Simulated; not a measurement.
# InCl2: one candidate structure, part 2 of 2

Where does InCl2 go from the start given, B2Ru type (Pmmn, No. 59)?

DFT PBE, scalar-relativistic, plane waves, PAW. Earlier steps stand in the parts before.

**4. Full relaxation (candidate A)**

The input, input.yaml:

```yaml
crystal:
  lattice:
    - [4.1206847267, 0.0, 0.0]
    - [0.0, 7.3212119759, 0.0]
    - [0.0, 0.0, 6.4943580068]
  atoms:
    - { symbol: In, position: [0.0, 0.0, 0.8980014178] }
    - { symbol: In, position: [0.5, 0.5, 0.1019985822] }
    - { symbol: Cl, position: [0.0, 0.7476848353, 0.2180364958] }
    - { symbol: Cl, position: [0.0, 0.2523151647, 0.2180364958] }
    - { symbol: Cl, position: [0.5, 0.2476848353, 0.7819635042] }
    - { symbol: Cl, position: [0.5, 0.7523151647, 0.7819635042] }
basis:
  ecutwfc: 420
kpoints:
  mp_grid: { grid: [10, 6, 6] }
hamiltonian:
  xc: pbe
scf:
  occupations: { method: gaussian, width: 0.1 }
output:
  forces: true
  stress: true
  eigenvalues: true
relax:
  adjacent_minimum: "off"
  f_tol: 0.01
  max_steps: 80
  cell: { stress_tol: 0.05 }
```

On the command line:

```console
$ dft run input.yaml --threads 1 --pin off --max-ram 2560MiB --backend cpu --events-out ev --progress --plain --runs-dir out
```

The program printed:

```text
Warning: RAYON_NUM_THREADS=1 ignored (pool sized by the plan → 1); use --threads N
Engine: dft, x86_64-unknown-linux-gnu
Pseudopotentials: kind: paw
Pseudopotential: In, paw, valence charge 13, recommended cutoff 420 eV (normal), In.paw
Pseudopotential: Cl, paw, valence charge 7, recommended cutoff 420 eV (normal), Cl.paw
Functional definition: PBE
  parameter kappa = 0.804
  parameter beta = 0.06672455060314922
  exchange = pbe_x(kappa = kappa, mu = beta*pi^2/3)
  correlation = pbe_c(beta = beta)
Crystal: 6 atoms, lattice volume = 195.924 Å³
Basis set: ecut = 420 eV, 3837 PW (Γ), exchange–correlation on 60×100×90 points (8 copies of the dense FFT grid, shifted against one another)
Bands: 33, of which v1, the nominal top of the filled ones, is band 27 counted from 1 (26 counted from 0)
Symmetry: 8 space group operations
Space group: Pmmn (ITA 59), of the structure as read, at distance tolerance 5.8e-5 Å
k-points: 96 of 360
Non-local potential: In, projectors of the file, l = 0: 2, l = 1: 2, l = 2: 2, l = 3: 2
Non-local potential: Cl, projectors of the file, l = 0: 2, l = 1: 2, l = 2: 2
PAW form: soft (Blöchl's): semilocal exchange-correlation on the pseudo side does not see the compensation charge
PAW one-centre angular grid: In, 590 points (default); XC on 64 Gauss nodes
PAW one-centre angular grid: Cl, 110 points (default); XC on 64 Gauss nodes
Initial density: superposition of atomic densities (neutral atoms: chi_scale 0, normalization atom), corrected by the library's trained network
Initial wavefunctions: pseudopotential atomic-orbital guess
Functional: x = pbe(κ = 0.804, μ = 0.2195149727645171), c = pbe(β = 0.06672455060314922)
SCF iter   1: F=—  HF=-15518.327934 eV  |F-HF|=—  |Δ(HF+E_count)|=         —  Δρ=2.69e-3  dr2=1.04e-2  ethr=1.77e-3  ⟨swp⟩=6.5  Hψ=14069  notcnv=0  defer=6
preconditioner: auto → LDOS  [metal: Δε(μ)=0.013 eV  Ē_g=12.887 eV  σ=0.100 eV  W_gap=0.07  n_scr=38 (ndim 8)  ℏωp=19.5 eV  f_vac=0.205  D(μ)=6.47/eV (n_scr^D=42)  β→1.0]
SCF iter   2: F=—  HF=-15518.327208 eV  |F-HF|=—  |Δ(HF+E_count)|=   7.26e-4  Δρ=1.26e-3  dr2=3.15e-3  ethr=1.92e-5  ⟨swp⟩=2.0  Hψ=6554  notcnv=0  defer=11
SCF iter   3: F=—  HF=-15518.326284 eV  |F-HF|=—  |Δ(HF+E_count)|=   9.24e-4  Δρ=3.81e-4  dr2=4.67e-4  ethr=5.83e-6  ⟨swp⟩=2.0  Hψ=5479  notcnv=0  defer=11
SCF iter   4: F=—  HF=-15518.326236 eV  |F-HF|=—  |Δ(HF+E_count)|=   4.77e-5  Δρ=1.97e-4  dr2=1.64e-4  ethr=8.64e-7  ⟨swp⟩=2.0  Hψ=4188  notcnv=0  defer=11
SCF iter   5: F=—  HF=-15518.326203 eV  |F-HF|=—  |Δ(HF+E_count)|=   3.33e-5  Δρ=1.15e-4  dr2=5.56e-5  ethr=3.04e-7  ⟨swp⟩=2.3  Hψ=4326  notcnv=0  defer=11
SCF iter   6: F=—  HF=-15518.326166 eV  |F-HF|=—  |Δ(HF+E_count)|=   3.68e-5  Δρ=6.97e-5  dr2=9.19e-6  ethr=1.03e-7  ⟨swp⟩=2.0  Hψ=5312  notcnv=0  defer=11
SCF iter   7: F=—  HF=-15518.326164 eV  |F-HF|=—  |Δ(HF+E_count)|=   2.59e-6  Δρ=1.05e-5  dr2=2.60e-7  ethr=1.70e-8  ⟨swp⟩=2.0  Hψ=5370  notcnv=0  defer=11
SCF iter   8: F=-15518.326164 eV  HF=-15518.326164 eV  |F-HF|=3.82e-8  |Δ(HF+E_count)|=   2.47e-7  Δρ=5.12e-6  dr2=7.53e-8  ethr=1.85e-10  ⟨swp⟩=9.8  Hψ=15173  notcnv=0
SCF 1 converged in 8 iterations: F = -15518.326164 eV  dr2 = 7.53e-8
relax step   1: F+E_penalty+E_count = -15518.32616389 eV  Δ(F+E_penalty+E_count) = +0.000e0 eV  max|allowed force component| = 2.775e-2 eV/Å  Δτ_max = 0.0000 Å  P = +0.113 GPa  Ω = 195.924 Å³  (8 SCF iters, dr2 threshold 1.00e-7 eV, accepted)
Crystal: 6 atoms, lattice volume = 197.280 Å³
Basis set: ecut = 420 eV, 3849 PW (Γ), exchange–correlation on 60×100×90 points (8 copies of the dense FFT grid, shifted against one another)
Initial density: handed on by an earlier stage of this run
Initial wavefunctions: those handed on with the density
iter 1 solved again at ethr=2.86e-6 eV; its pass at ethr=3.10e-3 eV (dr2=1.55e-3 eV) is discarded
SCF iter   1: F=—  HF=-15518.327794 eV  |F-HF|=—  |Δ(HF+E_count)|=         —  Δρ=6.76e-4  dr2=1.52e-3  ethr=2.86e-6  ⟨swp⟩=2.3  Hψ=15838  notcnv=0
preconditioner: auto → LDOS  [metal: Δε(μ)=0.015 eV  Ē_g=12.864 eV  σ=0.100 eV  W_gap=0.08  n_scr=38 (ndim 8)  ℏωp=19.4 eV  f_vac=0.209  D(μ)=6.20/eV (n_scr^D=42)  β→1.0]
SCF iter   2: F=—  HF=-15518.327711 eV  |F-HF|=—  |Δ(HF+E_count)|=   8.32e-5  Δρ=6.62e-4  dr2=1.39e-3  ethr=2.81e-6  ⟨swp⟩=2.0  Hψ=5856  notcnv=0
SCF iter   3: F=—  HF=-15518.327317 eV  |F-HF|=—  |Δ(HF+E_count)|=   3.94e-4  Δρ=1.21e-4  dr2=5.55e-5  ethr=2.58e-6  ⟨swp⟩=2.0  Hψ=5398  notcnv=0
SCF iter   4: F=—  HF=-15518.327276 eV  |F-HF|=—  |Δ(HF+E_count)|=   4.12e-5  Δρ=7.66e-5  dr2=2.64e-5  ethr=1.03e-7  ⟨swp⟩=2.0  Hψ=5589  notcnv=0
SCF iter   5: F=—  HF=-15518.327269 eV  |F-HF|=—  |Δ(HF+E_count)|=   6.11e-6  Δρ=5.04e-5  dr2=7.24e-6  ethr=4.90e-8  ⟨swp⟩=3.0  Hψ=5647  notcnv=0
SCF iter   6: F=—  HF=-15518.327267 eV  |F-HF|=—  |Δ(HF+E_count)|=   2.33e-6  Δρ=1.32e-5  dr2=4.40e-7  ethr=1.34e-8  ⟨swp⟩=3.0  Hψ=6115  notcnv=0
SCF iter   7: F=-15518.327267 eV  HF=-15518.327267 eV  |F-HF|=1.51e-8  |Δ(HF+E_count)|=   1.21e-8  Δρ=3.85e-6  dr2=3.27e-8  ethr=3.00e-10  ⟨swp⟩=7.0  Hψ=14081  notcnv=0
SCF 2 converged in 7 iterations: F = -15518.327267 eV  dr2 = 3.27e-8
relax step   2: F+E_penalty+E_count = -15518.32726710 eV  Δ(F+E_penalty+E_count) = -1.103e-3 eV  max|allowed force component| = 9.535e-3 eV/Å  Δτ_max = 0.0112 Å  P = +0.023 GPa  Ω = 197.280 Å³  energy of the carried Pulay correction = -1.386e-4 eV  (7 SCF iters, dr2 threshold 1.62e-7 eV, accepted)
Crystal: 6 atoms, lattice volume = 197.596 Å³
iter 1 solved again at ethr=1.43e-7 eV; its pass at ethr=3.10e-3 eV (dr2=7.74e-5 eV) is discarded
SCF iter   1: F=—  HF=-15518.327495 eV  |F-HF|=—  |Δ(HF+E_count)|=         —  Δρ=1.41e-4  dr2=3.78e-5  ethr=1.43e-7  ⟨swp⟩=3.0  Hψ=16398  notcnv=0
preconditioner: auto → LDOS  [metal: Δε(μ)=0.017 eV  Ē_g=12.863 eV  σ=0.100 eV  W_gap=0.09  n_scr=38 (ndim 8)  ℏωp=19.4 eV  f_vac=0.211  D(μ)=6.15/eV (n_scr^D=42)  β→1.0]
SCF iter   2: F=—  HF=-15518.327459 eV  |F-HF|=—  |Δ(HF+E_count)|=   3.62e-5  Δρ=7.80e-5  dr2=1.14e-5  ethr=6.99e-8  ⟨swp⟩=2.0  Hψ=5771  notcnv=0
SCF iter   3: F=—  HF=-15518.327454 eV  |F-HF|=—  |Δ(HF+E_count)|=   4.91e-6  Δρ=2.73e-5  dr2=3.07e-6  ethr=2.11e-8  ⟨swp⟩=2.0  Hψ=5631  notcnv=0
SCF iter   4: F=—  HF=-15518.327456 eV  |F-HF|=—  |Δ(HF+E_count)|=   1.56e-6  Δρ=1.67e-5  dr2=1.26e-6  ethr=5.69e-9  ⟨swp⟩=2.9  Hψ=5428  notcnv=0
SCF iter   5: F=—  HF=-15518.327455 eV  |F-HF|=—  |Δ(HF+E_count)|=   2.95e-7  Δρ=1.29e-5  dr2=4.19e-7  ethr=2.34e-9  ⟨swp⟩=2.0  Hψ=5397  notcnv=0
SCF iter   6: F=—  HF=-15518.327455 eV  |F-HF|=—  |Δ(HF+E_count)|=   1.23e-7  Δρ=2.59e-6  dr2=1.93e-8  ethr=7.76e-10  ⟨swp⟩=2.0  Hψ=5353  notcnv=0
SCF iter   7: F=-15518.327455 eV  HF=-15518.327455 eV  |F-HF|=6.24e-10  |Δ(HF+E_count)|=   4.22e-9  Δρ=9.00e-7  dr2=1.76e-9  ethr=1.96e-11  ⟨swp⟩=4.5  Hψ=11051  notcnv=0
SCF 3 converged in 7 iterations: F = -15518.327455 eV  dr2 = 1.76e-9
relax step   3: F+E_penalty+E_count = -15518.32745513 eV  Δ(F+E_penalty+E_count) = -1.880e-4 eV  max|allowed force component| = 2.743e-3 eV/Å  Δτ_max = 0.0021 Å  P = -0.008 GPa  Ω = 197.596 Å³  energy of the carried Pulay correction = -1.708e-4 eV  (7 SCF iters, dr2 threshold 1.06e-8 eV, accepted)
[... 11 lines left out ...]
relax step   4: F+E_penalty+E_count = -15518.32760926 eV  Δ(F+E_penalty+E_count) = -1.541e-4 eV  max|allowed force component| = 2.929e-3 eV/Å  Δτ_max = 0.0022 Å  P = +0.000 GPa  Ω = 197.830 Å³  energy of the carried Pulay correction = -1.946e-4 eV  (7 SCF iters, dr2 threshold 6.73e-9 eV, accepted)
[... 13 lines left out ...]
relax step   5: F+E_penalty+E_count = -15518.32764593 eV  Δ(F+E_penalty+E_count) = -3.667e-5 eV  max|allowed force component| = 5.123e-3 eV/Å  Δτ_max = 0.0029 Å  P = -0.024 GPa  Ω = 197.998 Å³  energy of the carried Pulay correction = -2.117e-4 eV  (9 SCF iters, accepted)
[... 12 lines left out ...]
relax step   6: F+E_penalty+E_count = -15518.32769094 eV  Δ(F+E_penalty+E_count) = -4.501e-5 eV  max|allowed force component| = 8.213e-4 eV/Å  Δτ_max = 0.0036 Å  P = +0.005 GPa  Ω = 198.275 Å³  energy of the carried Pulay correction = -2.398e-4 eV  (7 SCF iters, dr2 threshold 6.45e-9 eV, accepted)
[... 14 lines left out ...]
relax step   7: F+E_penalty+E_count = -15518.32767389 eV  Δ(F+E_penalty+E_count) = +1.705e-5 eV  max|allowed force component| = 1.343e-3 eV/Å  Δτ_max = 0.0037 Å  P = +0.014 GPa  Ω = 198.746 Å³  energy of the carried Pulay correction = -2.875e-4 eV  (9 SCF iters, accepted)
[... 14 lines left out ...]
relax step   8: F+E_penalty+E_count = -15518.32764434 eV  Δ(F+E_penalty+E_count) = +2.955e-5 eV  max|allowed force component| = 1.051e-3 eV/Å  Δτ_max = 0.0026 Å  P = +0.007 GPa  Ω = 199.161 Å³  energy of the carried Pulay correction = -3.295e-4 eV  (9 SCF iters, accepted)
Initial wavefunctions: pseudopotential atomic-orbital guess (no wavefunctions were taken with the density)
iter 1 solved again at ethr=1.00e-7 eV; its pass at ethr=3.10e-3 eV (dr2=5.41e-5 eV) is discarded
SCF iter   1: F=—  HF=-15518.327998 eV  |F-HF|=—  |Δ(HF+E_count)|=         —  Δρ=2.41e-5  dr2=1.65e-7  ethr=1.00e-7  ⟨swp⟩=3.1  Hψ=22787  notcnv=0
preconditioner: auto → LDOS  [metal: Δε(μ)=0.013 eV  Ē_g=12.866 eV  σ=0.100 eV  W_gap=0.07  n_scr=38 (ndim 8)  ℏωp=19.3 eV  f_vac=0.217  D(μ)=6.09/eV (n_scr^D=42)  β→1.0]
SCF iter   2: F=—  HF=-15518.327980 eV  |F-HF|=—  |Δ(HF+E_count)|=   1.77e-5  Δρ=7.41e-6  dr2=8.98e-8  ethr=3.06e-10  ⟨swp⟩=2.0  Hψ=5834  notcnv=0
SCF iter   3: F=—  HF=-15518.327980 eV  |F-HF|=—  |Δ(HF+E_count)|=   7.65e-8  Δρ=2.26e-6  dr2=5.56e-9  ethr=1.66e-10  ⟨swp⟩=2.0  Hψ=5539  notcnv=0
SCF iter   4: F=—  HF=-15518.327980 eV  |F-HF|=—  |Δ(HF+E_count)|=   3.41e-8  Δρ=7.37e-7  dr2=2.04e-9  ethr=1.03e-11  ⟨swp⟩=2.2  Hψ=5671  notcnv=0
SCF iter   5: F=—  HF=-15518.327980 eV  |F-HF|=—  |Δ(HF+E_count)|=  3.71e-10  Δρ=5.19e-7  dr2=9.84e-10  ethr=3.78e-12  ⟨swp⟩=2.8  Hψ=5353  notcnv=0
SCF iter   6: F=-15518.327980 eV  HF=-15518.327980 eV  |F-HF|=0.00e0  |Δ(HF+E_count)|=  2.71e-10  Δρ=1.09e-7  dr2=4.21e-11  ethr=1.00e-12  ⟨swp⟩=3.2  Hψ=14340  notcnv=0
SCF 9 converged in 6 iterations: F = -15518.327980 eV  dr2 = 4.21e-11
relax step   9: F+E_penalty+E_count = -15518.32798015 eV  Δ(F+E_penalty+E_count) = -3.358e-4 eV  max|allowed force component| = 1.001e-3 eV/Å  Δτ_max = 0.0000 Å  P = +0.007 GPa  Ω = 199.161 Å³  stress off target by 8.80e-3 GPa  SCF on the basis re-selected at this cell (its energy is not comparable with the rows above)  (6 SCF iters)
basis re-selected at this cell: Δ(F+E_penalty+E_count) = -3.358e-4 eV, ΔP = -0.000 GPa vs the last step (what re-selecting the basis moved, of the pressure what is left beyond the Pulay correction that the steps carried, after the strain that the cell walked since its last selection, with what the two solves' SCF thresholds leave and, on support functions, any second-order correction that the steps lacked; it is no measure of the basis error at this ecutwfc). This SCF's stress stands 8.80e-3 GPa from its target on what of the cell is left free (relax.cell.stress_tol is 5.00e-2 GPa) and its largest allowed force component is 1.00e-3 eV/Å (relax.f_tol is 1.00e-2 eV/Å): within both
SCF converged after 6 iterations
Free energy (F): -15518.327980 eV
Harris-Foulkes:  -15518.327980 eV  (|F-HF|=0.00e0)
Internal energy: -15518.297534 eV  (E = F + TS)
E sigma→0 (E₀):  -15518.312757 eV
Entropy (-TS):   -0.030446 eV (-5.074 meV/atom)
Fermi energy:    3.079011 eV
--- Per-component energies (eV) ---
  E_band       = -335.789635
  E_kinetic    = 1121.838802
  E_local      = -4706.710098  (includes V_loc(G=0)·N_el)
  E_nonlocal   = 849.427348
  E_hartree    = 1835.169177
  E_xc         = -856.174707
  E_vxc        = -682.116639  (∫ρ·V_xc dr)
  E_paw        = -10943.568796  (= ΣΔE_a)
  E_vpaw       = -588.567625  (= ΣTr[D̂ρ^β])
  E_aug_tail   = 0.000417  (compensation charges beyond the density's cutoff)
  E_ewald      = -2818.279676
  E_smearing   = -0.030446  (= −TS)
  E_closure    = 0.000000  (closes the sum)
  Σ components = -15518.327980   (vs F -15518.327980, Δ=0.00e0)
--- Forces (eV/Å), atoms counted from 1 ---
  atom   1  In     0.00000000     0.00000000    -0.00068394
  atom   2  In     0.00000000     0.00000000     0.00068394
  atom   3  Cl     0.00000000     0.00005323     0.00100073
  atom   4  Cl     0.00000000    -0.00005323     0.00100073
  atom   5  Cl     0.00000000     0.00005323    -0.00100073
  atom   6  Cl     0.00000000    -0.00005323    -0.00100073
  max |Σ_I F_I| component: 8.67e-19 eV/Å
--- Stress (GPa, compression-positive) ---
        0.006014       0.000000       0.000000
        0.000000       0.008798       0.000000
        0.000000       0.000000       0.006928
  P = ⅓ Tr σ = 0.0072 GPa (0.072 kbar)
--- Band table (eV; the first three rows and the last of 96) ---
  k-point 0: bands = ["-12.5420", "-12.2621", "-12.2222", "-12.1544", "-11.4225", "-11.3930", "-11.3794", "-11.3760", "-11.3681", "-11.3611", "-11.3513", "-11.3339", "-11.1457", "-10.9874", "-3.3532", "-2.1258", "-1.3729", "-0.9455", "-0.6819", "-0.2144", "-0.0107", "0.1555", "0.4383", "0.4832", "0.5641", "0.7397", "1.8622", "3.1560", "5.5753", "7.1407", "7.4202", "7.6037", "7.9510"]
  k-point 1: bands = ["-12.5349", "-12.2679", "-12.2176", "-12.1582", "-11.4223", "-11.3930", "-11.3794", "-11.3760", "-11.3673", "-11.3611", "-11.3513", "-11.3335", "-11.1495", "-10.9898", "-3.3429", "-2.0964", "-1.3922", "-0.8964", "-0.6702", "-0.2094", "0.0004", "0.1395", "0.4300", "0.4377", "0.4696", "0.6590", "1.9881", "3.1610", "5.5860", "7.2788", "7.4497", "7.6155", "7.8818"]
  k-point 2: bands = ["-12.5196", "-12.2806", "-12.2057", "-12.1686", "-11.4220", "-11.3930", "-11.3795", "-11.3760", "-11.3658", "-11.3611", "-11.3512", "-11.3325", "-11.1571", "-10.9945", "-3.3213", "-2.0390", "-1.4232", "-0.7806", "-0.6454", "-0.2022", "0.0246", "0.1060", "0.2171", "0.4127", "0.4402", "0.4862", "2.2054", "3.1673", "5.6094", "7.5018", "7.5909", "7.6398", "7.7456"]
  k-point 95: bands = ["-12.3528", "-12.3528", "-12.2349", "-12.2349", "-11.3971", "-11.3971", "-11.3856", "-11.3856", "-11.3327", "-11.3327", "-11.1848", "-11.1848", "-11.0022", "-11.0022", "-2.7732", "-2.7732", "-1.5155", "-1.5155", "-0.9356", "-0.9356", "-0.5220", "-0.5220", "0.2892", "0.2892", "0.3860", "0.3860", "3.1002", "3.1002", "6.9476", "6.9476", "7.2561", "7.2561", "8.2673"]
--- Relaxed structure (8 steps of the walk, 8 accepted, 1 SCFs on fresh bases) ---
  F+E_penalty+E_count = -15518.32798015 eV   max|allowed force component| = 1.001e-3 eV/Å   (the final SCF, on the basis selected at the relaxed cell)
  cell:  # Å, volume = 199.1613 Å³
    - [4.096430005426993, 0.0, 0.0]
    - [0.0, 7.381251523472331, 0.0]
    - [0.0, 0.0, 6.586722078604268]
  atoms:
    - { symbol: In, position: [-4.6494677130869553e-35, -4.442715943976843e-20, 0.8987342188206587] }
    - { symbol: In, position: [0.5, 0.5, 0.10126578117934139] }
    - { symbol: Cl, position: [8.641680827988841e-35, 0.747150077419751, 0.21460957092398827] }
    - { symbol: Cl, position: [-7.059401239765547e-36, 0.2528499225802489, 0.21460957092398827] }
    - { symbol: Cl, position: [0.5, 0.2471500774197511, 0.785390429076012] }
    - { symbol: Cl, position: [0.5, 0.752849922580249, 0.785390429076012] }
```

Run time: 3 min. Hardware: 1 thread of Intel Xeon 6975P-C (Granite Rapids), shared host; peak memory 0.76 GiB.

Step by step:

| step | E - E(step 1) (eV/cell) | largest force component (eV/Å) | pressure (GPa) | volume (Å³) |
| --- | --- | --- | --- | --- |
| 1 | 0.0000 | 0.0277 | 0.11 | 195.92 |
| 2 | -0.0011 | 0.0095 | 0.02 | 197.28 |
| 3 | -0.0013 | 0.0027 | -0.01 | 197.60 |
| 4 | -0.0014 | 0.0029 | 0.00 | 197.83 |
| 5 | -0.0015 | 0.0051 | -0.02 | 198.00 |
| 6 | -0.0015 | 0.0008 | 0.00 | 198.28 |
| 7 | -0.0015 | 0.0013 | 0.01 | 198.75 |
| 8 | -0.0015 | 0.0011 | 0.01 | 199.16 |
| 9 | -0.0018 | 0.0010 | 0.01 | 199.16 |

Step 1 is the start. Step 9 repeats the geometry before it on a plane-wave basis chosen anew for that cell, so its energy need not be comparable with the rows above.

|  | before | after | change |
| --- | --- | --- | --- |
| a (Å) | 4.121 | 4.096 | -0.6 % |
| b (Å) | 7.321 | 7.381 | +0.8 % |
| c (Å) | 6.494 | 6.587 | +1.4 % |
| volume (Å³/atom) | 32.65 | 33.19 | +1.7 % |
| shortest distance (Å) | 2.781 | 2.795 | +0.5 % |
| space group (0.01 Å) | Pmmn | Pmmn | same |

The run keeps the 8 symmetry operations of the start, so it could not have lowered the symmetry.

**5. Variant: xc_grid 1, mp_grid.shift [0.5, 0.5, 0.5], pseudopotentials.kind nc, pseudopotentials.accuracy standard**

The input, input.yaml:

```yaml
crystal:
  lattice:
    - [4.0964300054, 0.0, 0.0]
    - [0.0, 7.3812515235, 0.0]
    - [0.0, 0.0, 6.5867220786]
  atoms:
    - { symbol: In, position: [0.0, 0.0, 0.8987342188] }
    - { symbol: In, position: [0.5, 0.5, 0.1012657812] }
    - { symbol: Cl, position: [0.0, 0.7471500774, 0.2146095709] }
    - { symbol: Cl, position: [0.0, 0.2528499226, 0.2146095709] }
    - { symbol: Cl, position: [0.5, 0.2471500774, 0.7853904291] }
    - { symbol: Cl, position: [0.5, 0.7528499226, 0.7853904291] }
basis:
  ecutwfc: 420
  xc_grid: 1
kpoints:
  mp_grid: { grid: [10, 6, 6], shift: [0.5, 0.5, 0.5] }
hamiltonian:
  xc: pbe
  pseudopotentials: { kind: nc, accuracy: standard }
scf:
  occupations: { method: gaussian, width: 0.1 }
output:
  forces: true
  eigenvalues: true
  stress: true
```

On the command line:

```console
$ dft run input.yaml --threads 1 --pin off --max-ram 2560MiB --backend cpu --events-out ev --progress --plain --runs-dir out
```

The program printed (excerpt; [...] marks lines left out):

```text
Warning: basis.ecutwfc = 420 eV is below the records' recommended 952.398519 eV, and the density's cutoff is lower with it unless basis.ecutrho_ratio is high enough to keep the records' density cutoff: compare with a run at a higher cutoff
Warning: RAYON_NUM_THREADS=1 ignored (pool sized by the plan → 1); use --threads N
[...]
Pseudopotentials: kind: nc
Pseudopotential: In, nc, valence charge 13, recommended cutoff 952.398519 eV (normal), In.nc.paw (PseudoDojo's, or run here from an input of PseudoDojo's; its table is named by hamiltonian.pseudopotentials.accuracy)
Pseudopotential: Cl, nc, valence charge 7, recommended cutoff 789.130201 eV (normal), Cl.nc.paw (PseudoDojo's, or run here from an input of PseudoDojo's; its table is named by hamiltonian.pseudopotentials.accuracy)
[... 1 set-up line as earlier in the session ...]
[...]
Crystal: 6 atoms, lattice volume = 199.161 Å³
Basis set: ecut = 420 eV, 3863 PW (Γ)
Bands: 33, of which v1, the nominal top of the filled ones, is band 27 counted from 1 (26 counted from 0)
[...]
k-points: 45 of 360
[...]
SCF iter   1: F=—  HF=-5350.915169 eV  |F-HF|=—  |Δ(HF+E_count)|=         —  Δρ=1.15e-1  dr2=7.64e0  ethr=3.10e-3  ⟨swp⟩=7.1  Hψ=7246  notcnv=0  defer=8
[...]
SCF iter   9: F=-5347.729144 eV  HF=-5347.729144 eV  |F-HF|=1.87e-10  |Δ(HF+E_count)|=   6.91e-9  Δρ=6.78e-7  dr2=4.50e-10  ethr=4.36e-11  ⟨swp⟩=3.4  Hψ=6775  notcnv=0
[...]
SCF converged after 9 iterations
Free energy (F): -5347.729144 eV
[...]
E sigma→0 (E₀):  -5347.713258 eV
Entropy (-TS):   -0.031772 eV (-5.295 meV/atom)
Fermi energy:    3.040021 eV
[...]
--- Forces (eV/Å), atoms counted from 1 ---
  atom   1  In     0.00000000     0.00000000     0.02468852
  atom   2  In     0.00000000     0.00000000    -0.02468852
  atom   3  Cl     0.00000000     0.01523228    -0.00948208
  atom   4  Cl     0.00000000    -0.01523228    -0.00948208
  atom   5  Cl     0.00000000     0.01523228     0.00948208
  atom   6  Cl     0.00000000    -0.01523228     0.00948208
[...]
--- Stress (GPa, compression-positive) ---
       -0.208609       0.000000       0.000000
        0.000000      -0.202022       0.000000
        0.000000       0.000000      -0.259863
  P = ⅓ Tr σ = -0.2235 GPa (-2.235 kbar)
--- Band table (eV; the first three rows and the last of 45) ---
[...]
```

It took 10 s on 1 thread of Intel Xeon 6975P-C (Granite Rapids), shared host; peak memory 0.46 GiB.

```
    run     ending   energy change  pressure (GPa)  gap (eV)  force (eV/Å)  cycles   time
 step 4  converged               -             0.0      0.00          0.00       -  3 min
variant  converged  not comparable            -0.2      0.00          0.02       9   10 s
```

A change of potentials puts the total energy on another scale; the largest force goes from 0.00 to 0.02 eV/Å. The numerical grids and k-point mesh changed too. The cutoff is far under what these potentials recommend, so these values carry a basis error that can be large.

**6. Ranking**

What follows sums up all 2 parts.

Formation energies count from the elements, computed with the same settings in runs not shown here.

Rows marked E are candidates relaxed earlier by the same steps.

| candidate | start | space group at the end | atoms | volume (Å³/atom) | energy above the lowest (meV/atom) | gap on the mesh (eV) | formation energy (eV/atom) |
| --- | --- | --- | --- | --- | --- | --- | --- |
| A | B2Ru type (Pmmn, No. 59) | Pmmn | 6 | 33.19 | 0.0 | 0.00 | -0.808 |
| E1 | 2H molybdenite type (P6_3/mmc, No. 194) | P6_3/mmc | 6 | 31.58 | 57.3 | 0.00 | -0.750 |

A (Pmmn) is lowest, 57 meV/atom under E1. The ranking holds among these candidates alone. With -0.81 eV/atom the lowest lies under the elements, which doesn't yet make it stable against other compounds of them. The final runs have no spin polarisation, so no magnetic state was tried and one may lie lower.
